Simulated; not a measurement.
# Mo2W: one candidate structure, part 2 of 3

Where does Mo2W go from the start given, cadmium chloride type (R-3m, No. 166)?

DFT PBE, scalar-relativistic, plane waves, PAW.

## (4) The relaxation

input.yaml

```yaml
crystal:
  lattice:
    - [1.5002725328, 0.8661827507, 6.2821272353]
    - [-1.5002725328, 0.8661827507, 6.2821272353]
    - [0.0, -1.7323655014, 6.2821272353]
  atoms:
    - { symbol: Mo, position: [0.7761678975, 0.7761678975, 0.7761678975] }
    - { symbol: Mo, position: [0.2238321025, 0.2238321025, 0.2238321025] }
    - { symbol: W, position: [0.0, 0.0, 0.0] }
basis:
  ecutwfc: 420
kpoints:
  mp_grid: { grid: [18, 18, 18] }
hamiltonian:
  xc: pbe
scf:
  occupations: { method: gaussian, width: 0.1 }
output:
  forces: true
  stress: true
  eigenvalues: true
relax:
  adjacent_minimum: "off"
  f_tol: 0.01
  max_steps: 80
  cell: { stress_tol: 0.05 }
```

Command:

```sh
$ dft run input.yaml --threads 1 --pin off --max-ram 2560MiB --backend cpu --events-out ev --progress --plain --runs-dir out
```

The log of the run:

```text
Warning: RAYON_NUM_THREADS=1 ignored (pool sized by the plan → 1); use --threads N
basis.fft_grid_basis auto: the FFT boxes are laid along the combinations [[1, 0, -1], [0, 1, -1], [0, 0, 1]] of the cell's own vectors, 3.001, 3.001 and 6.517 Å long. The dense box has 24×24×45 points. Along the cell's own vectors, as sized, it would have 45×45×45, 3.52 times as many. Of the 12 symmetry operations that the crystal satisfies within crystal.symmetry.tolerance (time reversal apart; of a slab, those that keep its plane) the dense box along the cell's own vectors carries 12, and the one as laid loses 8 of those. basis.fft_grid_basis: typed keeps the cell's own vectors: state it where this run's energies or levels are differenced outside the engine with another run's, or held beside a run that keeps those vectors.
Engine: dft, x86_64-unknown-linux-gnu
Pseudopotentials: kind: paw
Pseudopotential: Mo, paw, valence charge 14, recommended cutoff 420 eV (normal), Mo.paw
Pseudopotential: W, paw, valence charge 14, recommended cutoff 420 eV (normal), W.paw
Functional definition: PBE
  parameter kappa = 0.804
  parameter beta = 0.06672455060314922
  exchange = pbe_x(kappa = kappa, mu = beta*pi^2/3)
  correlation = pbe_c(beta = beta)
Crystal: 3 atoms, lattice volume = 48.982 Å³
Basis set: ecut = 420 eV, 915 PW (Γ), FFT grids on a1−a3, a2−a3, a3, exchange–correlation on 48×48×90 points (8 copies of the dense FFT grid, shifted against one another)
Bands: 26, of which v1, the nominal top of the filled ones, is band 21 counted from 1 (20 counted from 0)
Symmetry: 12 space group operations
Space group: R-3m (ITA 166), of the structure as read, at distance tolerance 3.7e-5 Å
k-points: 580 of 5832
Non-local potential: Mo, projectors of the file, l = 0: 3, l = 1: 2, l = 2: 2, l = 3: 1
Non-local potential: W, projectors of the file, l = 0: 3, l = 1: 2, l = 2: 2, l = 3: 1
PAW form: soft (Blöchl's): semilocal exchange-correlation on the pseudo side does not see the compensation charge
PAW one-centre angular grid: Mo, 590 points (default); XC on 64 Gauss nodes
PAW one-centre angular grid: W, 590 points (default); XC on 64 Gauss nodes
Initial density: superposition of atomic densities (neutral atoms: chi_scale 0, normalization atom), corrected by the library's trained network
Initial wavefunctions: pseudopotential atomic-orbital guess
Functional: x = pbe(κ = 0.804, μ = 0.2195149727645171), c = pbe(β = 0.06672455060314922)
SCF iter   1: F=—  HF=-20295.472126 eV  |F-HF|=—  |Δ(HF+E_count)|=         —  Δρ=7.44e-3  dr2=3.36e-2  ethr=1.77e-3  ⟨swp⟩=5.0  Hψ=62462  notcnv=0
preconditioner: auto → Kerker (q_TF=auto, 2.659 Å⁻¹)  [metal: Δε(μ)=0.005 eV  Ē_g=4.365 eV  σ=0.100 eV  W_gap=0.03  n_scr=16 (ndim 8)  ℏωp=22.5 eV  f_vac=0.000  D(μ)=3.30/eV (n_scr^D=36)]
SCF iter   2: F=—  HF=-20295.466096 eV  |F-HF|=—  |Δ(HF+E_count)|=   6.03e-3  Δρ=4.31e-3  dr2=1.22e-2  ethr=8.00e-5  ⟨swp⟩=1.1  Hψ=19810  notcnv=0
SCF iter   3: F=—  HF=-20295.462971 eV  |F-HF|=—  |Δ(HF+E_count)|=   3.12e-3  Δρ=6.07e-4  dr2=2.08e-4  ethr=2.90e-5  ⟨swp⟩=2.0  Hψ=19789  notcnv=0
SCF iter   4: F=—  HF=-20295.462915 eV  |F-HF|=—  |Δ(HF+E_count)|=   5.67e-5  Δρ=1.44e-4  dr2=8.78e-6  ethr=4.95e-7  ⟨swp⟩=2.0  Hψ=19685  notcnv=0
SCF iter   5: F=—  HF=-20295.462910 eV  |F-HF|=—  |Δ(HF+E_count)|=   4.65e-6  Δρ=2.95e-5  dr2=4.31e-7  ethr=2.09e-8  ⟨swp⟩=2.4  Hψ=21574  notcnv=0
SCF iter   6: F=-20295.462910 eV  HF=-20295.462910 eV  |F-HF|=2.72e-9  |Δ(HF+E_count)|=   1.02e-7  Δρ=5.81e-6  dr2=1.31e-8  ethr=2.38e-10  ⟨swp⟩=5.8  Hψ=61394  notcnv=0
SCF 1 converged in 6 iterations: F = -20295.462910 eV  dr2 = 1.31e-8
relax step   1: F+E_penalty+E_count = -20295.46290991 eV  Δ(F+E_penalty+E_count) = +0.000e0 eV  max|allowed force component| = 7.035e-2 eV/Å  Δτ_max = 0.0000 Å  P = -0.100 GPa  Ω = 48.982 Å³  (6 SCF iters, dr2 threshold 1.00e-7 eV, accepted)
Crystal: 3 atoms, lattice volume = 48.455 Å³
Basis set: ecut = 420 eV, 939 PW (Γ), FFT grids on a1−a3, a2−a3, a3, exchange–correlation on 48×48×90 points (8 copies of the dense FFT grid, shifted against one another)
Initial density: handed on by an earlier stage of this run
Initial wavefunctions: those handed on with the density
iter 1 solved again at ethr=2.78e-5 eV; its pass at ethr=3.10e-3 eV (dr2=1.17e-2 eV) is discarded
SCF iter   1: F=—  HF=-20295.468142 eV  |F-HF|=—  |Δ(HF+E_count)|=         —  Δρ=4.16e-3  dr2=1.18e-2  ethr=2.78e-5  ⟨swp⟩=1.3  Hψ=85232  notcnv=0
preconditioner: auto → Kerker (q_TF=auto, 2.664 Å⁻¹)  [metal: Δε(μ)=0.001 eV  Ē_g=4.406 eV  σ=0.100 eV  W_gap=0.00  n_scr=16 (ndim 8)  ℏωp=22.6 eV  f_vac=0.000  D(μ)=3.33/eV (n_scr^D=36)]
SCF iter   2: F=—  HF=-20295.467345 eV  |F-HF|=—  |Δ(HF+E_count)|=   7.98e-4  Δρ=2.24e-3  dr2=3.11e-3  ethr=2.78e-5  ⟨swp⟩=1.0  Hψ=15080  notcnv=0
SCF iter   3: F=—  HF=-20295.467076 eV  |F-HF|=—  |Δ(HF+E_count)|=   2.68e-4  Δρ=2.58e-4  dr2=1.96e-5  ethr=7.41e-6  ⟨swp⟩=1.7  Hψ=15862  notcnv=0
SCF iter   4: F=—  HF=-20295.467070 eV  |F-HF|=—  |Δ(HF+E_count)|=   6.50e-6  Δρ=3.81e-5  dr2=5.26e-7  ethr=4.67e-8  ⟨swp⟩=2.2  Hψ=21183  notcnv=0
iter 5 did not close the SCF: its close was put off for the readings that it lacked (scf_convergence_deferred on its scf_iter line)
SCF iter   5: F=-20295.467070 eV  HF=-20295.467070 eV  |F-HF|=3.39e-9  |Δ(HF+E_count)|=   4.12e-8  Δρ=7.07e-6  dr2=1.88e-8  ethr=1.25e-9  ⟨swp⟩=2.5  Hψ=22499  notcnv=0
SCF iter   6: F=-20295.467070 eV  HF=-20295.467070 eV  |F-HF|=5.24e-10  |Δ(HF+E_count)|=   1.07e-9  Δρ=1.45e-6  dr2=1.16e-9  ethr=4.48e-11  ⟨swp⟩=1.8  Hψ=46549  notcnv=0
the search or the solves at the SCF's close seem to have found levels that the self-consistency loop had missed (the run counts 1). By its estimate they hold under 1e-12 electrons; where the run keeps them, the occupations were computed again with them
SCF 2 converged in 6 iterations: F = -20295.467070 eV  dr2 = 1.16e-9
relax step   2: F+E_penalty+E_count = -20295.46706991 eV  Δ(F+E_penalty+E_count) = -4.160e-3 eV  max|allowed force component| = 8.746e-2 eV/Å  Δτ_max = 0.0082 Å  P = +1.956 GPa  Ω = 48.455 Å³  energy of the carried Pulay correction = +1.653e-4 eV  (6 SCF iters, dr2 threshold 3.00e-7 eV, accepted)
Crystal: 3 atoms, lattice volume = 49.342 Å³
iter 1 solved again at ethr=9.87e-5 eV; its pass at ethr=3.10e-3 eV (dr2=4.14e-2 eV) is discarded
SCF iter   1: F=—  HF=-20295.464557 eV  |F-HF|=—  |Δ(HF+E_count)|=         —  Δρ=4.29e-3  dr2=4.11e-2  ethr=9.87e-5  ⟨swp⟩=1.0  Hψ=79766  notcnv=0
preconditioner: auto → Kerker (q_TF=auto, 2.656 Å⁻¹)  [metal: Δε(μ)=0.002 eV  Ē_g=4.299 eV  σ=0.100 eV  W_gap=0.01  n_scr=16 (ndim 8)  ℏωp=22.4 eV  f_vac=0.000  D(μ)=3.55/eV (n_scr^D=42)]
SCF iter   2: F=—  HF=-20295.462607 eV  |F-HF|=—  |Δ(HF+E_count)|=   1.95e-3  Δρ=2.20e-3  dr2=1.08e-2  ethr=9.78e-5  ⟨swp⟩=1.0  Hψ=15080  notcnv=0
SCF iter   3: F=—  HF=-20295.461908 eV  |F-HF|=—  |Δ(HF+E_count)|=   6.99e-4  Δρ=2.37e-4  dr2=5.16e-5  ethr=2.57e-5  ⟨swp⟩=1.5  Hψ=15635  notcnv=0
SCF iter   4: F=—  HF=-20295.461899 eV  |F-HF|=—  |Δ(HF+E_count)|=   8.51e-6  Δρ=3.96e-5  dr2=9.53e-7  ethr=1.23e-7  ⟨swp⟩=2.1  Hψ=20516  notcnv=0
iter 5 did not close the SCF: its close was put off for the readings that it lacked (scf_convergence_deferred on its scf_iter line)
SCF iter   5: F=-20295.461899 eV  HF=-20295.461899 eV  |F-HF|=1.21e-8  |Δ(HF+E_count)|=   1.15e-7  Δρ=7.67e-6  dr2=3.15e-8  ethr=2.27e-9  ⟨swp⟩=2.1  Hψ=19996  notcnv=0
SCF iter   6: F=-20295.461899 eV  HF=-20295.461899 eV  |F-HF|=7.02e-10  |Δ(HF+E_count)|=   4.76e-9  Δρ=2.11e-6  dr2=2.15e-9  ethr=7.50e-11  ⟨swp⟩=2.3  Hψ=46529  notcnv=0
the search or the solves at the SCF's close seem to have found levels that the self-consistency loop had missed (the run counts 3). By its estimate they hold under 1e-12 electrons; where the run keeps them, the occupations were computed again with them
SCF 3 converged in 6 iterations: F = -20295.461899 eV  dr2 = 2.15e-9
relax step   3: F+E_penalty+E_count = -20295.46189919 eV  Δ(F+E_penalty+E_count) = +5.171e-3 eV  max|allowed force component| = 1.122e-1 eV/Å  Δτ_max = 0.0129 Å  P = -2.923 GPa  Ω = 49.342 Å³  energy of the carried Pulay correction = -1.118e-4 eV  (6 SCF iters, dr2 threshold 3.00e-7 eV, rejected (line search))
Crystal: 3 atoms, lattice volume = 48.822 Å³
iter 1 solved again at ethr=3.06e-5 eV; its pass at ethr=3.10e-3 eV (dr2=1.28e-2 eV) is discarded
SCF iter   1: F=—  HF=-20295.470800 eV  |F-HF|=—  |Δ(HF+E_count)|=         —  Δρ=2.62e-3  dr2=1.27e-2  ethr=3.06e-5  ⟨swp⟩=1.1  Hψ=79237  notcnv=0
preconditioner: auto → Kerker (q_TF=auto, 2.661 Å⁻¹)  [metal: Δε(μ)=0.002 eV  Ē_g=4.370 eV  σ=0.100 eV  W_gap=0.01  n_scr=16 (ndim 8)  ℏωp=22.5 eV  f_vac=0.000  D(μ)=3.33/eV (n_scr^D=36)]
SCF iter   2: F=—  HF=-20295.470171 eV  |F-HF|=—  |Δ(HF+E_count)|=   6.29e-4  Δρ=1.38e-3  dr2=3.42e-3  ethr=3.03e-5  ⟨swp⟩=1.0  Hψ=15080  notcnv=0
SCF iter   3: F=—  HF=-20295.469924 eV  |F-HF|=—  |Δ(HF+E_count)|=   2.47e-4  Δρ=1.59e-4  dr2=2.51e-5  ethr=8.13e-6  ⟨swp⟩=1.4  Hψ=15592  notcnv=0
SCF iter   4: F=—  HF=-20295.469913 eV  |F-HF|=—  |Δ(HF+E_count)|=   1.10e-5  Δρ=2.92e-5  dr2=4.86e-7  ethr=5.97e-8  ⟨swp⟩=2.2  Hψ=18948  notcnv=0
SCF iter   5: F=—  HF=-20295.469913 eV  |F-HF|=—  |Δ(HF+E_count)|=   2.70e-8  Δρ=6.30e-6  dr2=2.18e-8  ethr=1.16e-9  ⟨swp⟩=2.0  Hψ=20135  notcnv=0
SCF iter   6: F=—  HF=-20295.469913 eV  |F-HF|=—  |Δ(HF+E_count)|=   1.90e-9  Δρ=1.32e-6  dr2=8.18e-10  ethr=5.20e-11  ⟨swp⟩=2.4  Hψ=19771  notcnv=0
SCF iter   7: F=—  HF=-20295.469913 eV  |F-HF|=—  |Δ(HF+E_count)|=  1.89e-10  Δρ=2.72e-7  dr2=3.80e-11  ethr=1.95e-12  ⟨swp⟩=2.0  Hψ=23488  notcnv=0
SCF iter   8: F=-20295.469913 eV  HF=-20295.469913 eV  |F-HF|=3.64e-12  |Δ(HF+E_count)|=    0.00e0  Δρ=6.74e-8  dr2=1.72e-12  ethr=1.00e-12  ⟨swp⟩=5.1  Hψ=60113  notcnv=0
the search or the solves at the SCF's close seem to have found levels that the self-consistency loop had missed (the run counts 3). By its estimate they hold under 1e-12 electrons; where the run keeps them, the occupations were computed again with them
SCF 4 converged in 8 iterations: F = -20295.469913 eV  dr2 = 1.72e-12
relax step   4: F+E_penalty+E_count = -20295.46991281 eV  Δ(F+E_penalty+E_count) = -2.843e-3 eV  max|allowed force component| = 1.466e-2 eV/Å  Δτ_max = 0.0057 Å  P = +0.054 GPa  Ω = 48.822 Å³  energy of the carried Pulay correction = +5.017e-5 eV  (8 SCF iters, accepted)
Crystal: 3 atoms, lattice volume = 48.835 Å³
iter 1 solved again at ethr=1.89e-7 eV; its pass at ethr=3.10e-3 eV (dr2=7.94e-5 eV) is discarded
SCF iter   1: F=—  HF=-20295.469959 eV  |F-HF|=—  |Δ(HF+E_count)|=         —  Δρ=2.16e-4  dr2=7.93e-5  ethr=1.89e-7  ⟨swp⟩=2.0  Hψ=77395  notcnv=0
preconditioner: auto → Kerker (q_TF=auto, 2.661 Å⁻¹)  [metal: Δε(μ)=0.002 eV  Ē_g=4.369 eV  σ=0.100 eV  W_gap=0.01  n_scr=16 (ndim 8)  ℏωp=22.5 eV  f_vac=0.000  D(μ)=3.34/eV (n_scr^D=36)]
SCF iter   2: F=—  HF=-20295.469951 eV  |F-HF|=—  |Δ(HF+E_count)|=   8.50e-6  Δρ=1.15e-4  dr2=2.12e-5  ethr=1.89e-7  ⟨swp⟩=1.0  Hψ=15080  notcnv=0
SCF iter   3: F=—  HF=-20295.469948 eV  |F-HF|=—  |Δ(HF+E_count)|=   2.99e-6  Δρ=1.48e-5  dr2=2.98e-7  ethr=5.04e-8  ⟨swp⟩=1.3  Hψ=15322  notcnv=0
iter 4 did not close the SCF: its close was put off for the readings that it lacked (scf_convergence_deferred on its scf_iter line)
SCF iter   4: F=-20295.469947 eV  HF=-20295.469947 eV  |F-HF|=1.02e-8  |Δ(HF+E_count)|=   7.85e-8  Δρ=3.51e-6  dr2=1.36e-8  ethr=7.10e-10  ⟨swp⟩=1.3  Hψ=15513  notcnv=0
iter 5 did not close the SCF: its close was put off for the readings that it lacked (scf_convergence_deferred on its scf_iter line)
SCF iter   5: F=-20295.469947 eV  HF=-20295.469947 eV  |F-HF|=2.19e-9  |Δ(HF+E_count)|=   2.51e-9  Δρ=1.32e-6  dr2=2.56e-9  ethr=3.25e-11  ⟨swp⟩=2.0  Hψ=20338  notcnv=0
SCF iter   6: F=-20295.469947 eV  HF=-20295.469947 eV  |F-HF|=1.35e-10  |Δ(HF+E_count)|=  2.18e-10  Δρ=3.58e-7  dr2=1.54e-10  ethr=6.10e-12  ⟨swp⟩=1.5  Hψ=41990  notcnv=0
SCF 5 converged in 6 iterations: F = -20295.469947 eV  dr2 = 1.54e-10
relax step   5: F+E_penalty+E_count = -20295.46994749 eV  Δ(F+E_penalty+E_count) = -3.468e-5 eV  max|allowed force component| = 7.481e-3 eV/Å  Δτ_max = 0.0007 Å  P = +0.030 GPa  Ω = 48.835 Å³  energy of the carried Pulay correction = +4.588e-5 eV  (6 SCF iters, dr2 threshold 2.58e-8 eV, accepted)
Basis set: ecut = 420 eV, 939 PW (Γ), FFT grids on a1−a3, a2−a3, a3, exchange–correlation on 40×40×90 points (8 copies of the dense FFT grid, shifted against one another)
Initial wavefunctions: pseudopotential atomic-orbital guess (no wavefunctions were taken with the density)
iter 1 solved again at ethr=2.78e-8 eV; its pass at ethr=3.10e-3 eV (dr2=1.17e-5 eV) is discarded
SCF iter   1: F=—  HF=-20295.469890 eV  |F-HF|=—  |Δ(HF+E_count)|=         —  Δρ=1.20e-4  dr2=2.31e-7  ethr=2.78e-8  ⟨swp⟩=3.5  Hψ=101478  notcnv=0
SCF iter   2: F=—  HF=-20295.469888 eV  |F-HF|=—  |Δ(HF+E_count)|=   1.94e-6  Δρ=6.12e-5  dr2=5.94e-8  ethr=5.51e-10  ⟨swp⟩=1.7  Hψ=17595  notcnv=0
SCF iter   3: F=—  HF=-20295.469891 eV  |F-HF|=—  |Δ(HF+E_count)|=   2.92e-6  Δρ=1.34e-6  dr2=2.35e-10  ethr=1.42e-10  ⟨swp⟩=2.2  Hψ=25443  notcnv=0
iter 4 did not close the SCF: its close was put off for the readings that it lacked (scf_convergence_deferred on its scf_iter line)
SCF iter   4: F=-20295.469891 eV  HF=-20295.469891 eV  |F-HF|=1.09e-11  |Δ(HF+E_count)|=  2.95e-10  Δρ=1.46e-7  dr2=3.92e-12  ethr=1.00e-12  ⟨swp⟩=2.6  Hψ=25973  notcnv=0
iter 5 did not close the SCF: its close was put off for the readings that it lacked (scf_convergence_deferred on its scf_iter line)
SCF iter   5: F=-20295.469891 eV  HF=-20295.469891 eV  |F-HF|=3.64e-12  |Δ(HF+E_count)|=  1.09e-11  Δρ=4.19e-8  dr2=2.46e-13  ethr=1.00e-12  ⟨swp⟩=1.0  Hψ=15080  notcnv=0
iter 6 did not close the SCF: its close was put off for the readings that it lacked (scf_convergence_deferred on its scf_iter line)
SCF iter   6: F=-20295.469891 eV  HF=-20295.469891 eV  |F-HF|=0.00e0  |Δ(HF+E_count)|=    0.00e0  Δρ=6.33e-9  dr2=1.80e-14  ethr=1.00e-12  ⟨swp⟩=1.0  Hψ=15080  notcnv=0
iter 7 did not close the SCF: its close was put off for the readings that it lacked (scf_convergence_deferred on its scf_iter line)
SCF iter   7: F=-20295.469891 eV  HF=-20295.469891 eV  |F-HF|=0.00e0  |Δ(HF+E_count)|=    0.00e0  Δρ=1.10e-9  dr2=7.16e-16  ethr=1.00e-12  ⟨swp⟩=1.0  Hψ=15080  notcnv=0
SCF iter   8: F=-20295.469891 eV  HF=-20295.469891 eV  |F-HF|=3.64e-12  |Δ(HF+E_count)|=  7.28e-12  Δρ=2.66e-10  dr2=3.39e-17  ethr=1.00e-12  ⟨swp⟩=2.0  Hψ=37188  notcnv=0
SCF 6 converged in 8 iterations: F = -20295.469891 eV  dr2 = 3.39e-17
relax step   6: F+E_penalty+E_count = -20295.46989064 eV  Δ(F+E_penalty+E_count) = +5.685e-5 eV  max|allowed force component| = 7.537e-3 eV/Å  Δτ_max = 0.0000 Å  P = +0.029 GPa  Ω = 48.835 Å³  stress off target by 3.65e-2 GPa  SCF on the basis re-selected at this cell (its energy is not comparable with the rows above)  (8 SCF iters)
basis re-selected at this cell: Δ(F+E_penalty+E_count) = +5.685e-5 eV, ΔP = -0.001 GPa vs the last step (what re-selecting the basis moved, of the pressure what is left beyond the Pulay correction that the steps carried, after the strain that the cell walked since its last selection, with what the two solves' SCF thresholds leave and, on support functions, any second-order correction that the steps lacked; it is no measure of the basis error at this ecutwfc). The dense FFT grid was sized anew with the basis: this SCF ran on 20×20×45 points, the steps before it on 24×24×45, so part of this shift can come from that change (see relax.cell in the input reference). This SCF's stress stands 3.65e-2 GPa from its target on what of the cell is left free (relax.cell.stress_tol is 5.00e-2 GPa) and its largest allowed force component is 7.54e-3 eV/Å (relax.f_tol is 1.00e-2 eV/Å): within both
SCF converged after 8 iterations
Free energy (F): -20295.469891 eV
Harris-Foulkes:  -20295.469891 eV  (|F-HF|=3.64e-12)
Internal energy: -20295.453169 eV  (E = F + TS)
E sigma→0 (E₀):  -20295.461530 eV
Entropy (-TS):   -0.016722 eV (-5.574 meV/atom)
Fermi energy:    20.472295 eV
--- Per-component energies (eV) ---
  E_band       = -220.732252
  E_kinetic    = 1331.724061
  E_local      = -2278.284493  (includes V_loc(G=0)·N_el)
  E_nonlocal   = 288.304611
  E_hartree    = 773.324761
  E_xc         = -633.032092
  E_vxc        = -695.678216  (∫ρ·V_xc dr)
  E_paw        = -14965.485546  (= ΣΔE_a)
  E_vpaw       = -413.447764  (= ΣTr[D̂ρ^β])
  E_aug_tail   = 0.000027  (compensation charges beyond the density's cutoff)
  E_ewald      = -4812.004498
  E_smearing   = -0.016722  (= −TS)
  E_closure    = 0.000000  (closes the sum)
  Σ components = -20295.469891   (vs F -20295.469891, Δ=0.00e0)
--- Forces (eV/Å), atoms counted from 1 ---
  atom   1  Mo     0.00000000    -0.00000000    -0.00753723
  atom   2  Mo     0.00000000     0.00000000     0.00753723
  atom   3  W      0.00000000     0.00000000    -0.00000000
  max |Σ_I F_I| component: 9.25e-18 eV/Å
--- Stress (GPa, compression-positive) ---
        0.036517       0.000000       0.000000
        0.000000       0.036517      -0.000000
        0.000000      -0.000000       0.013864
  P = ⅓ Tr σ = 0.0290 GPa (0.290 kbar)
--- Band table (eV; the first three rows and the last of 580) ---
  k-point 0: bands = ["-53.2242", "-40.2270", "-40.0952", "-17.5747", "-17.2263", "-17.2263", "-14.6205", "-13.9931", "-13.9931", "-13.8633", "-13.8633", "-13.8192", "12.6177", "15.4409", "16.0327", "18.8182", "18.8182", "19.5686", "19.5686", "19.6228", "19.6228", "20.3839", "20.6668", "21.2029", "21.6252", "21.6252"]
  k-point 1: bands = ["-53.2229", "-40.2237", "-40.0935", "-17.5717", "-17.2466", "-17.2309", "-14.6121", "-14.0141", "-13.9993", "-13.8824", "-13.8662", "-13.8208", "12.7257", "15.5364", "16.1144", "18.7280", "18.8855", "19.2717", "19.5002", "19.6415", "19.6639", "20.2354", "20.6854", "21.3273", "21.5466", "21.5793"]
  k-point 2: bands = ["-53.2193", "-40.2140", "-40.0889", "-17.5628", "-17.3042", "-17.2440", "-14.5895", "-14.0719", "-14.0167", "-13.9368", "-13.8746", "-13.8272", "13.0401", "15.8047", "16.3416", "18.4703", "18.7030", "19.0639", "19.1683", "19.7465", "19.8851", "19.9501", "20.5688", "21.4228", "21.4640", "21.6448"]
  k-point 579: bands = ["-53.2242", "-40.2292", "-40.0929", "-17.5905", "-17.2264", "-17.2264", "-14.4879", "-13.9864", "-13.9864", "-13.9402", "-13.8699", "-13.8699", "13.2829", "14.8347", "15.5166", "18.8681", "18.8681", "19.3636", "19.3636", "19.8025", "19.8025", "19.8396", "20.4572", "21.5836", "21.5836", "22.9161"]
--- Relaxed structure (5 steps of the walk, 4 accepted, 1 SCFs on fresh bases) ---
  F+E_penalty+E_count = -20295.46989064 eV   max|allowed force component| = 7.537e-3 eV/Å   (the final SCF, on the basis selected at the relaxed cell)
  cell:  # Å, volume = 48.8353 Å³
    - [1.4873358995858235, 0.8587137820012698, 6.372725520639077]
    - [-1.4873358995858235, 0.8587137820012698, 6.372725520639077]
    - [2.203853479575221e-33, -1.7174275640025396, 6.372725520639077]
  atoms:
    - { symbol: Mo, position: [0.7759995694677507, 0.7759995694677507, 0.7759995694677507] }
    - { symbol: Mo, position: [0.22400043053224925, 0.22400043053224925, 0.22400043053224925] }
    - { symbol: W, position: [1.342329317431207e-20, 1.3423293174311614e-20, 1.3423293174312038e-20] }
```

Wall time 1.7 min (1 thread of Intel Xeon 6975P-C (Granite Rapids), shared host); peak memory 0.85 GiB.

Step by step:

```csv
step,E - E(step 1) (eV/cell),largest force component (eV/Å),pressure (GPa),volume (Å³)
1,0.0000,0.0704,-0.10,48.98
2,-0.0042,0.0875,1.96,48.46
3,0.0010,0.1122,-2.92,49.34
4,-0.0070,0.0147,0.05,48.82
5,-0.0070,0.0075,0.03,48.84
6,-0.0070,0.0075,0.03,48.84
```

Step 1 is the start. Step 6 repeats the geometry before it on a plane-wave basis chosen anew for that cell, so its energy need not be comparable with the rows above. Step 3 was tried and not accepted.

Lengths and angles in the start's conventional setting:

|  | before | after | change |
| --- | --- | --- | --- |
| a (Å) | 3.001 | 2.975 | -0.9 % |
| b (Å) | 3.001 | 2.975 | -0.9 % |
| c (Å) | 18.846 | 19.118 | +1.4 % |
| volume (Å³/atom) | 16.33 | 16.28 | -0.3 % |
| shortest distance (Å) | 2.694 | 2.705 | +0.4 % |
| space group (0.01 Å) | R-3m | R-3m | same |

The run keeps the 12 symmetry operations of the start, so it could not have lowered the symmetry.

## (5) The same system, input altered

input.yaml

```yaml
crystal:
  lattice:
    - [1.4873358996, 0.858713782, 6.3727255206]
    - [-1.4873358996, 0.858713782, 6.3727255206]
    - [0.0, -1.717427564, 6.3727255206]
  atoms:
    - { symbol: Mo, position: [0.7759995695, 0.7759995695, 0.7759995695] }
    - { symbol: Mo, position: [0.2240004305, 0.2240004305, 0.2240004305] }
    - { symbol: W, position: [0.0, 0.0, 0.0] }
basis:
  ecutwfc: 420
kpoints:
  mp_grid: { grid: [18, 17, 19] }
hamiltonian:
  xc: pbe
scf:
  occupations: { method: gaussian, width: 0.1 }
  max_iter: 60
output:
  forces: true
  eigenvalues: true
  stress: true
```

Command:

```sh
$ dft run input.yaml --threads 1 --pin off --max-ram 2560MiB --backend cpu --events-out ev --progress --plain --runs-dir out
```

The log of the run, shortened:

```text
Warning: crystal.symmetry: narrowed to the stabiliser of the k-point mesh — unitary ops 12 → 2; excluded 10 operations that carry a point of the 18×17×19 mesh (shift [0, 0, 0]) off the mesh (the run samples exactly the mesh kpoints.mp_grid names, as under crystal.symmetry.detect: false, [...]
Warning: RAYON_NUM_THREADS=1 ignored (pool sized by the plan → 1); use --threads N
[...]
Pseudopotentials: kind: paw
Pseudopotential: Mo, paw, valence charge 14, recommended cutoff 420 eV (normal), Mo.paw
Pseudopotential: W, paw, valence charge 14, recommended cutoff 420 eV (normal), W.paw
[...]
SCF converged after 6 iterations
Free energy (F): -20295.468318 eV
[...]
E sigma→0 (E₀):  -20295.459382 eV
Entropy (-TS):   -0.017872 eV (-5.957 meV/atom)
Fermi energy:    20.470811 eV
[...]
--- Forces (eV/Å), atoms counted from 1 ---
  atom   1  Mo     0.00270431     0.00192712    -0.01776390
  atom   2  Mo    -0.00270431    -0.00192712     0.01776390
  atom   3  W      0.00000000     0.00000000     0.00000000
[...]
--- Stress (GPa, compression-positive) ---
        0.022855       0.028296       0.014940
        0.028296       0.113614      -0.012549
        0.014940      -0.012549       0.059640
  P = ⅓ Tr σ = 0.0654 GPa (0.654 kbar)
--- Band table (eV; the first three rows and the last of 2908) ---
[... band rows left out ...]
[...]
```

It took 71 s on 1 thread of Intel Xeon 6975P-C (Granite Rapids), shared host; peak memory 2.5 GiB.

(Part 2 of 3 ends here.)
